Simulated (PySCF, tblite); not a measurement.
# CH15GeNSi4: geometry, infrared bands and NMR shifts

Wanted: the infrared bands and NMR shifts of CH15GeNSi4 (`C[Si@@H](N[SiH3])[GeH2][SiH2][SiH3]`), by calculation.

The runs use tblite 0.8.0 and PySCF 2.14.0, with density-fitted response routines of our own; the level of theory stands in each step. All values are computed, except where a source is named. Atoms count from 0, in the outputs and in this text.

**1. Starting geometry**

22 atoms, charge 0, multiplicity 1; geometry from: force field or distance geometry start.

Bonds of the start (Å): C0–Si1 1.86, Si1–N2 1.78, N2–Si3 1.79, Si1–Ge4 2.31, Ge4–Si5 2.32, Si5–Si6 2.23, C0–H7 1.11, C0–H8 1.11, C0–H9 1.10, Si1–H10 1.48, N2–H11 1.04, Si3–H12 1.48, Si3–H13 1.47, Si3–H14 1.48, Ge4–H15 1.55, Ge4–H16 1.55, Si5–H17 1.47, Si5–H18 1.47, Si6–H19 1.47, Si6–H20 1.47, Si6–H21 1.47.

**2. Geometry optimisation with GFN2-xTB**

What the job is given:

```
{"job": {"kind": "relax", "xc": "GFN2-xTB", "basis": "xTB"}, "charge": 0, "multiplicity": 1}
C     -0.516300    -2.374800     0.902600
Si     0.705000    -0.970000     0.965100
N      1.406800    -0.716000    -0.656300
Si     2.788200     0.412200    -0.510800
Ge    -0.375900     0.938000     1.699800
Si    -1.262500     2.028900    -0.147700
Si    -2.400600     0.573600    -1.391100
H     -0.949700    -2.529600     1.916800
H     -1.331400    -2.118100     0.194000
H     -0.020000    -3.298400     0.569000
H      1.769100    -1.334000     1.926000
H      1.781400    -1.632700    -0.972700
H      3.772400    -0.152500     0.443200
H      3.423300     0.580500    -1.821300
H      2.324200     1.721900    -0.012800
H     -1.511000     0.552800     2.687500
H      0.642300     1.879300     2.397600
H     -0.163200     2.585100    -0.949100
H     -2.149100     3.112400     0.309900
H     -3.433500    -0.061600    -0.554100
H     -3.028200     1.278600    -2.514500
H     -1.481900    -0.456000    -1.891600
```

Run with:

```sh
$ OMP_NUM_THREADS=1 python probes_run.py task.json out
```

The driver reads the jobs from task.json and runs them one after another.

**Question.** This job is followed by: GFN2-xTB harmonic vibrations, gas phase; GIAO PBE0/pcSseg-1 NMR shielding, non-relativistic, gas phase. What will the session give for the following? strongest single infrared mode (GFN2-xTB); zero-point energy (GFN2-xTB); 13C shifts against TMS (PBE0/pcSseg-1); 1H shifts against TMS (PBE0/pcSseg-1, means over atoms taken as alike); 29Si shifts against TMS (PBE0/pcSseg-1); 15N shifts against NH3 (PBE0/pcSseg-1); 73Ge shifts against GeMe4 (PBE0/pcSseg-1).

The runs gave:

| quantity | value |
| --- | --- |
| strongest single infrared mode (GFN2-xTB) | 2203 cm⁻¹, 614 km/mol |
| zero-point energy (GFN2-xTB) | 87.2 kcal/mol |
| 13C shifts against TMS (PBE0/pcSseg-1) | 2.3 ppm |
| 1H shifts against TMS (PBE0/pcSseg-1, means over atoms taken as alike) | 5.57, 4.73, 3.71, 3.68, 3.59, 3.57, 2.98, 0.40, -0.64 ppm |
| 29Si shifts against TMS (PBE0/pcSseg-1) | -11.6, -55.7, -115.1, -118.9 ppm |
| 15N shifts against NH3 (PBE0/pcSseg-1) | 10.4 ppm |
| 73Ge shifts against GeMe4 (PBE0/pcSseg-1) | -408 ppm |

**Reading.** Over 121 steps the energy fell by 0.638 eV; of the close pairs, Si5–Si6 changed most, 2.227 to 2.317 Å. The lowest mode is slightly imaginary (7i cm⁻¹), a soft motion within the noise of the Hessian, so the minimum is not strictly shown. The strongest single mode, at 2203 cm⁻¹, moves mainly H12. GFN2-xTB is a fitted tight-binding method: band positions and strengths are rough. Its intensities can rank the bands wrongly. At PBE0/pcSseg-1: The widest tensor belongs to Si3: span 104 ppm, with a paramagnetic part of -475 ppm. Spin-orbit coupling is left out, which matters for shieldings and couplings at and beside the heavy atoms.

Wall-clock times with 22 atoms in the input: PBE0/pcSseg-1 NMR shielding in PySCF, 1.8 min, on one thread of Arm Neoverse N1. The hosts were shared, so the times are rough.
